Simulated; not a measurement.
# HfTi3O8: the cell at several levels of theory

How does the equilibrium cell of HfTi3O8 in the rutile host structure depend on the functional? It is relaxed with PBE, r2SCAN and PBEsol. This is a trial cell built on a prototype, not taken from a measured structure, and it needn't be the compound's ground state.

Program: an electronic-structure code. PAW datasets, plane waves, zero pressure. No spin polarisation. The prototype was imposed, so other structures may be more stable.

**1. The structure to begin with**

This is the cell as the run starts from it, not yet at rest; its lengths are not the crystal's.

The symmetry is Cmmm (No. 65, orthorhombic); a = 7.193 Å, b = 7.193 Å, c = 6.848 Å in the conventional setting, 14.76 Å³ an atom. Near Ti stand 6 O at 2.20–2.21 Å; near O stand 3 Ti at 2.20–2.21 Å; near O stand 2 Ti at 2.20–2.21 Å and 1 Hf at 2.21 Å; near Hf stand 6 O at 2.20–2.21 Å.

As a file:

```cif
data_structure
_symmetry_space_group_name_H-M 'Cmmm'
_symmetry_Int_Tables_number 65
_cell_length_a 7.1933
_cell_length_b 7.1933
_cell_length_c 6.8480
_cell_angle_alpha 90.000
_cell_angle_beta 90.000
_cell_angle_gamma 90.000
_cell_volume 354.34
loop_
_atom_site_label
_atom_site_type_symbol
_atom_site_symmetry_multiplicity
_atom_site_Wyckoff_symbol
_atom_site_fract_x
_atom_site_fract_y
_atom_site_fract_z
_atom_site_occupancy
Ti1 Ti 2 b 0.00000 0.50000 0.00000 1
Ti2 Ti 4 k 0.00000 0.00000 0.75000 1
O1 O 4 i 0.00000 0.19403 0.00000 1
O2 O 8 o 0.19403 0.50000 0.75000 1
Hf1 Hf 2 c 0.00000 0.50000 0.50000 1
O3 O 4 j 0.00000 0.19403 0.50000 1
```

**2. PBE: cell and atoms**

input.yaml reads:

```yaml
crystal:
  lattice:
    - [3.59665852, -3.59665852, 0.0]
    - [3.59665852, 3.59665852, 0.0]
    - [0.0, 0.0, 6.84801201]
  atoms:
    - { symbol: Ti, position: [0.5, 0.5, 0.0] }
    - { symbol: Ti, position: [0.0, 0.0, 0.75] }
    - { symbol: O, position: [0.1940277, 0.1940277, 0.0] }
    - { symbol: O, position: [0.8059723, 0.8059723, 0.0] }
    - { symbol: O, position: [0.6940277, 0.3059723, 0.75] }
    - { symbol: O, position: [0.3059723, 0.6940277, 0.75] }
    - { symbol: Hf, position: [0.5, 0.5, 0.5] }
    - { symbol: Ti, position: [0.0, 0.0, 0.25] }
    - { symbol: O, position: [0.1940277, 0.1940277, 0.5] }
    - { symbol: O, position: [0.8059723, 0.8059723, 0.5] }
    - { symbol: O, position: [0.6940277, 0.3059723, 0.25] }
    - { symbol: O, position: [0.3059723, 0.6940277, 0.25] }
kpoints:
  mp_grid: { grid: [4, 4, 4] }
hamiltonian:
  xc: pbe
scf:
  occupations: { method: fermi_dirac, width: 0.02 }
relax:
  f_tol: 0.005
  cell: {}
```

Output:

```text
Engine: dft, x86_64-unknown-linux-gnu
Pseudopotentials: kind: paw
Pseudopotential: Ti, paw, valence charge 12, recommended cutoff 420 eV (normal), Ti.paw
Pseudopotential: O, paw, valence charge 6, recommended cutoff 420 eV (normal), O.paw
Pseudopotential: Hf, paw, valence charge 26, recommended cutoff 420 eV (normal), Hf.paw
Functional definition: PBE
  parameter kappa = 0.804
  parameter beta = 0.06672455060314922
  exchange = pbe_x(kappa = kappa, mu = beta*pi^2/3)
  correlation = pbe_c(beta = beta)
Crystal: 12 atoms, lattice volume = 177.171 Å³
Basis set: ecut = 420 eV, 3479 PW (Γ), exchange–correlation on 72×72×96 points (8 copies of the dense FFT grid, shifted against one another)
Bands: 67, of which v1, the nominal top of the filled ones, is band 55 counted from 1 (54 counted from 0)
Symmetry: 8 space group operations
Space group: Cmmm (ITA 65), of the structure as read, at distance tolerance 5.6e-5 Å
k-points: 21 of 64
Non-local potential: Ti, projectors of the file, l = 0: 3, l = 1: 2, l = 2: 3, l = 3: 1
Non-local potential: O, projectors of the file, l = 0: 2, l = 1: 2, l = 2: 1
Non-local potential: Hf, projectors of the file, l = 0: 3, l = 1: 2, l = 2: 2, l = 3: 3
PAW form: soft (Blöchl's): semilocal exchange-correlation on the pseudo side does not see the compensation charge
PAW one-centre angular grid: Ti, 590 points (default); XC on 64 Gauss nodes
PAW one-centre angular grid: O, 110 points (default); XC on 64 Gauss nodes
PAW one-centre angular grid: Hf, 590 points (default); XC on 64 Gauss nodes
Initial density: superposition of atomic densities (neutral atoms: chi_scale 0, normalization atom), corrected by the library's trained network
Initial wavefunctions: pseudopotential atomic-orbital guess
Functional: x = pbe(κ = 0.804, μ = 0.2195149727645171), c = pbe(β = 0.06672455060314922)
SCF iter   1: F=—  HF=-27771.113143 eV  |F-HF|=—  |Δ(HF+E_count)|=         —  Δρ=3.30e-3  dr2=2.38e-2  ethr=1.77e-3  ⟨swp⟩=5.2  Hψ=4621  notcnv=0
preconditioner: auto → Resta (q_TF=auto, 2.520 Å⁻¹)  ε∞=9.1  [insulator: Δε(μ)=1.126 eV  Ē_g=8.668 eV  σ=0.020 eV  W_gap=1.00  n_scr=40 (ndim 8)  ℏωp=24.6 eV  f_vac=0.080  D(μ)=0.00/eV (n_scr^D=0)  ε∞_Penn≈9.1]
SCF iter   2: F=—  HF=-27771.115528 eV  |F-HF|=—  |Δ(HF+E_count)|=   2.38e-3  Δρ=2.49e-3  dr2=9.69e-3  ethr=2.17e-5  ⟨swp⟩=2.0  Hψ=2633  notcnv=0  defer=69
SCF iter   3: F=—  HF=-27771.115315 eV  |F-HF|=—  |Δ(HF+E_count)|=   2.13e-4  Δρ=1.26e-3  dr2=3.18e-3  ethr=8.81e-6  ⟨swp⟩=2.0  Hψ=2210  notcnv=0  defer=69
SCF iter   4: F=—  HF=-27771.115714 eV  |F-HF|=—  |Δ(HF+E_count)|=   3.99e-4  Δρ=7.53e-4  dr2=1.82e-3  ethr=2.90e-6  ⟨swp⟩=2.0  Hψ=2013  notcnv=0  defer=69
SCF iter   5: F=—  HF=-27771.115825 eV  |F-HF|=—  |Δ(HF+E_count)|=   1.11e-4  Δρ=1.86e-4  dr2=1.68e-4  ethr=1.66e-6  ⟨swp⟩=2.0  Hψ=1725  notcnv=0  defer=69
SCF iter   6: F=—  HF=-27771.115167 eV  |F-HF|=—  |Δ(HF+E_count)|=   6.58e-4  Δρ=1.41e-4  dr2=5.52e-5  ethr=1.53e-7  ⟨swp⟩=2.0  Hψ=2331  notcnv=0  defer=69
SCF iter   7: F=—  HF=-27771.115014 eV  |F-HF|=—  |Δ(HF+E_count)|=   1.53e-4  Δρ=4.58e-5  dr2=7.50e-6  ethr=5.01e-8  ⟨swp⟩=2.0  Hψ=1823  notcnv=0  defer=69
SCF iter   8: F=—  HF=-27771.115016 eV  |F-HF|=—  |Δ(HF+E_count)|=   1.86e-6  Δρ=3.94e-5  dr2=3.27e-6  ethr=6.82e-9  ⟨swp⟩=2.0  Hψ=2128  notcnv=0  defer=69
SCF iter   9: F=—  HF=-27771.115017 eV  |F-HF|=—  |Δ(HF+E_count)|=   4.64e-7  Δρ=1.96e-5  dr2=7.50e-7  ethr=2.97e-9  ⟨swp⟩=2.0  Hψ=1839  notcnv=0  defer=69
SCF iter  10: F=-27771.115017 eV  HF=-27771.115017 eV  |F-HF|=4.83e-8  |Δ(HF+E_count)|=   3.85e-7  Δρ=6.35e-6  dr2=7.92e-8  ethr=9.09e-11  ⟨swp⟩=2.4  Hψ=5170  notcnv=0
SCF 1 converged in 10 iterations: F = -27771.115017 eV  dr2 = 7.92e-8
relax step   1: F+E_penalty+E_count = -27771.11501696 eV  Δ(F+E_penalty+E_count) = +0.000e0 eV  max|allowed force component| = 1.231e0 eV/Å  Δτ_max = 0.0000 Å  P = -33.177 GPa  Ω = 177.171 Å³  (10 SCF iters, dr2 threshold 1.00e-7 eV, accepted)
[... from here on, the SCF cycles and remarks between the steps are left out ...]
relax step   2: F+E_penalty+E_count = -27775.04752415 eV  Δ(F+E_penalty+E_count) = -3.933e0 eV  max|allowed force component| = 1.045e0 eV/Å  Δτ_max = 0.0265 Å  P = -24.142 GPa  Ω = 157.486 Å³  energy of the carried Pulay correction = +7.589e-2 eV  (10 SCF iters, dr2 threshold 1.20e-6 eV, accepted)
relax step   3: F+E_penalty+E_count = -27777.18590163 eV  Δ(F+E_penalty+E_count) = -2.138e0 eV  max|allowed force component| = 4.328e-1 eV/Å  Δτ_max = 0.0470 Å  P = -7.572 GPa  Ω = 140.434 Å³  energy of the carried Pulay correction = +1.493e-1 eV  (10 SCF iters, dr2 threshold 1.20e-6 eV, accepted)
relax step   4: F+E_penalty+E_count = -27777.36542251 eV  Δ(F+E_penalty+E_count) = -1.795e-1 eV  max|allowed force component| = 1.475e-1 eV/Å  Δτ_max = 0.0430 Å  P = +2.876 GPa  Ω = 133.463 Å³  energy of the carried Pulay correction = +1.816e-1 eV  (8 SCF iters, dr2 threshold 1.20e-6 eV, accepted)
relax step   5: F+E_penalty+E_count = -27777.38827106 eV  Δ(F+E_penalty+E_count) = -2.285e-2 eV  max|allowed force component| = 6.967e-2 eV/Å  Δτ_max = 0.0094 Å  P = -0.128 GPa  Ω = 134.993 Å³  energy of the carried Pulay correction = +1.744e-1 eV  (7 SCF iters, dr2 threshold 1.20e-6 eV, accepted)
relax step   6: F+E_penalty+E_count = -27777.38936165 eV  Δ(F+E_penalty+E_count) = -1.091e-3 eV  max|allowed force component| = 1.314e-2 eV/Å  Δτ_max = 0.0034 Å  P = -0.082 GPa  Ω = 134.909 Å³  energy of the carried Pulay correction = +1.748e-1 eV  (6 SCF iters, dr2 threshold 3.03e-7 eV, accepted)
relax step   7: F+E_penalty+E_count = -27777.38987041 eV  Δ(F+E_penalty+E_count) = -5.088e-4 eV  max|allowed force component| = 6.803e-3 eV/Å  Δτ_max = 0.0006 Å  P = +0.018 GPa  Ω = 134.815 Å³  energy of the carried Pulay correction = +1.752e-1 eV  (6 SCF iters, dr2 threshold 4.53e-8 eV, accepted)
relax step   8: F+E_penalty+E_count = -27777.38984216 eV  Δ(F+E_penalty+E_count) = +2.825e-5 eV  max|allowed force component| = 5.122e-4 eV/Å  Δτ_max = 0.0005 Å  P = -0.001 GPa  Ω = 134.822 Å³  energy of the carried Pulay correction = +1.752e-1 eV  (6 SCF iters, dr2 threshold 2.89e-9 eV, accepted)
relax step   9: F+E_penalty+E_count = -27777.34380817 eV  Δ(F+E_penalty+E_count) = +4.603e-2 eV  max|allowed force component| = 8.179e-4 eV/Å  Δτ_max = 0.0000 Å  P = -0.736 GPa  Ω = 134.822 Å³  stress off target by 7.40e-1 GPa  SCF on the basis re-selected at this cell (its energy is not comparable with the rows above)  (9 SCF iters)
relax step  10: F+E_penalty+E_count = -27777.34718095 eV  Δ(F+E_penalty+E_count) = -3.373e-3 eV  max|allowed force component| = 8.542e-3 eV/Å  Δτ_max = 0.0017 Å  P = +0.051 GPa  Ω = 134.308 Å³  energy of the carried Pulay correction = +2.271e-3 eV  (6 SCF iters, dr2 threshold 1.20e-6 eV, accepted)
relax step  11: F+E_penalty+E_count = -27777.34705920 eV  Δ(F+E_penalty+E_count) = +1.217e-4 eV  max|allowed force component| = 5.901e-4 eV/Å  Δτ_max = 0.0003 Å  P = +0.001 GPa  Ω = 134.339 Å³  energy of the carried Pulay correction = +2.136e-3 eV  (5 SCF iters, dr2 threshold 1.54e-8 eV, accepted)
relax step  12: F+E_penalty+E_count = -27777.34492948 eV  Δ(F+E_penalty+E_count) = +2.130e-3 eV  max|allowed force component| = 6.284e-4 eV/Å  Δτ_max = 0.0000 Å  P = -0.022 GPa  Ω = 134.339 Å³  stress off target by 2.81e-2 GPa  SCF on the basis re-selected at this cell (its energy is not comparable with the rows above)  (6 SCF iters)
basis re-selected at this cell: Δ(F+E_penalty+E_count) = +2.130e-3 eV, ΔP = -0.024 GPa vs the last step (what re-selecting the basis moved, of the pressure what is left beyond the Pulay correction that the steps carried, after the strain that the cell walked since its last selection, with what the two solves' SCF thresholds leave and, on support functions, any second-order correction that the steps lacked; it is no measure of the basis error at this ecutwfc). This SCF's stress stands 2.81e-2 GPa from its target on what of the cell is left free (relax.cell.stress_tol is 5.00e-2 GPa) and its largest allowed force component is 6.28e-4 eV/Å (relax.f_tol is 5.00e-3 eV/Å): within both
SCF converged after 6 iterations
Free energy (F): -27777.344929 eV
Harris-Foulkes:  -27777.344929 eV  (|F-HF|=3.64e-12)
Internal energy: -27777.344929 eV  (E = F + TS)
E sigma→0 (E₀):  -27777.344929 eV
Fermi energy:    10.723994 eV
--- Per-component energies (eV) ---
  E_band       = -709.270642
  E_kinetic    = 2635.807877
  E_local      = -11707.668197  (includes V_loc(G=0)·N_el)
  E_nonlocal   = -852.359996
  E_hartree    = 4981.661828
  E_xc         = -1185.221594
  E_vxc        = -1388.463995  (∫ρ·V_xc dr)
  E_paw        = -11325.882389  (= ΣΔE_a)
  E_vpaw       = 640.070083  (= ΣTr[D̂ρ^β])
  E_aug_tail   = 0.020217  (compensation charges beyond the density's cutoff)
  E_ewald      = -10323.702673
  E_smearing   = -0.000000  (= −TS)
  E_closure    = -0.000000  (closes the sum)
  Σ components = -27777.344929   (vs F -27777.344929, Δ=0.00e0)
--- Forces (eV/Å), atoms counted from 1 ---
  atom   1  Ti     0.00000000     0.00000000     0.00000000
  atom   2  Ti     0.00000000     0.00000000    -0.00012996
  atom   3  O      0.00059734     0.00000000     0.00000000
  atom   4  O     -0.00059734     0.00000000     0.00000000
  atom   5  O      0.00000000     0.00062837     0.00026221
  atom   6  O      0.00000000    -0.00062837     0.00026221
  atom   7  Hf    -0.00000000     0.00000000     0.00000000
  atom   8  Ti     0.00000000     0.00000000     0.00012996
  atom   9  O      0.00026987     0.00000000     0.00000000
  atom  10  O     -0.00026987     0.00000000     0.00000000
  atom  11  O      0.00000000     0.00062837    -0.00026221
  atom  12  O      0.00000000    -0.00062837    -0.00026221
  max |Σ_I F_I| component: 2.17e-19 eV/Å
--- Stress (GPa, compression-positive) ---
       -0.028077       0.000000       0.000000
        0.000000      -0.022437       0.000000
        0.000000       0.000000      -0.016219
  P = ⅓ Tr σ = -0.0222 GPa (-0.222 kbar)
--- Band table (eV; the first three rows and the last of 21) ---
  k-point 0: bands = ["-50.8530", "-47.1884", "-47.1582", "-47.0995", "-23.6370", "-23.4729", "-23.4485", "-23.4149", "-23.3644", "-23.3556", "-23.2841", "-23.2823", "-23.2809", "-19.7383", "-19.6756", "-19.6307", "-8.2211", "-7.2298", "-7.0696", "-6.8245", "-6.8028", "-6.7487", "-6.4609", "-6.3562", "-0.6980", "-0.6931", "-0.6930", "-0.6802", "-0.6688", "-0.6619", "-0.6597", "4.1335", "4.6040", "5.1395", "5.3920", "5.5877", "6.0661", "6.0918", "6.2085", "6.2481", "6.2853", "6.3271", "7.0191", "7.1412", "7.2829", "7.4841", "7.6194", "7.7683", "7.9261", "8.2682", "8.5804", "9.0560", "9.3207", "9.3250", "9.7498", "11.8385", "12.0888", "12.2141", "12.2522", "12.6140", "12.6769", "12.6929", "13.3262", "13.4607", "14.0876", "14.6684", "15.0108"]
[... 3 lines left out ...]
--- Relaxed structure (10 steps of the walk, 10 accepted, 2 SCFs on fresh bases) ---
  F+E_penalty+E_count = -27777.34492948 eV   max|allowed force component| = 6.284e-4 eV/Å   (the final SCF, on the basis selected at the relaxed cell)
  cell:  # Å, volume = 134.3386 Å³
    - [3.335720260684201, -3.312624911559158, 0.0]
    - [3.335720260684201, 3.312624911559158, 0.0]
    - [0.0, 0.0, 6.078674127506208]
  atoms:
    - { symbol: Ti, position: [0.5, 0.5, -1.098370236593406e-19] }
    - { symbol: Ti, position: [2.3943061545967147e-20, -6.649105944076788e-20, 0.7555435010105184] }
    - { symbol: O, position: [0.19367615335548585, 0.19367615335548585, -1.098370236593406e-19] }
    - { symbol: O, position: [0.8063238466445141, 0.8063238466445141, -1.098370236593406e-19] }
    - { symbol: O, position: [0.6994185429373849, 0.3005814570626151, 0.7637706194754839] }
    - { symbol: O, position: [0.3005814570626151, 0.6994185429373849, 0.7637706194754839] }
    - { symbol: Hf, position: [0.5, 0.5, 0.49999999999999994] }
    - { symbol: Ti, position: [2.3943061545967165e-20, -6.649105944076787e-20, 0.24445649898948163] }
    - { symbol: O, position: [0.18668171642033152, 0.18668171642033152, 0.49999999999999994] }
    - { symbol: O, position: [0.8133182835796684, 0.8133182835796684, 0.49999999999999994] }
    - { symbol: O, position: [0.6994185429373849, 0.3005814570626151, 0.2362293805245163] }
    - { symbol: O, position: [0.3005814570626151, 0.6994185429373849, 0.2362293805245163] }
```

It took 58 s on 1 × NVIDIA H100 80GB HBM3 with 2 threads of AMD EPYC 7R13 (Zen 3), shared host; peak host memory 1.3 GiB.

The path of the relaxation:

```csv
step,energy change (meV/atom),largest force (eV/Å),pressure (GPa),volume (Å³/atom)
1,0.0,1.2314,-33.18,14.764
2,-327.7,1.0449,-24.14,13.124
3,-505.9,0.4328,-7.57,11.703
4,-520.9,0.1475,2.88,11.122
5,-522.8,0.0697,-0.13,11.249
6,-522.9,0.0131,-0.08,11.242
7,-522.9,0.0068,0.02,11.235
8,-522.9,0.0005,0.00,11.235
9,-519.1,0.0008,-0.74,11.235
10,-519.3,0.0085,0.05,11.192
11,-519.3,0.0006,0.00,11.195
12,-519.2,0.0006,-0.02,11.195
```

Steps 9, 12 solve the same cell on a plane-wave basis chosen anew, so the energy can jump there without a move.

The table lists every geometry solved, with passes on a fresh basis, whose energies don't compare exactly with the rows above.

|  | before | after | change |
| --- | --- | --- | --- |
| a (Å) | 7.193 | 6.625 | -7.90 % |
| b (Å) | 7.193 | 6.671 | -7.26 % |
| c (Å) | 6.848 | 6.079 | -11.23 % |
| volume (Å³/atom) | 14.764 | 11.195 | -24.18 % |
| shortest distance (Å) | 2.201 | 1.951 | -11.34 % |
| space group | Cmmm | Cmmm | same |

[end of part 1 of 3]
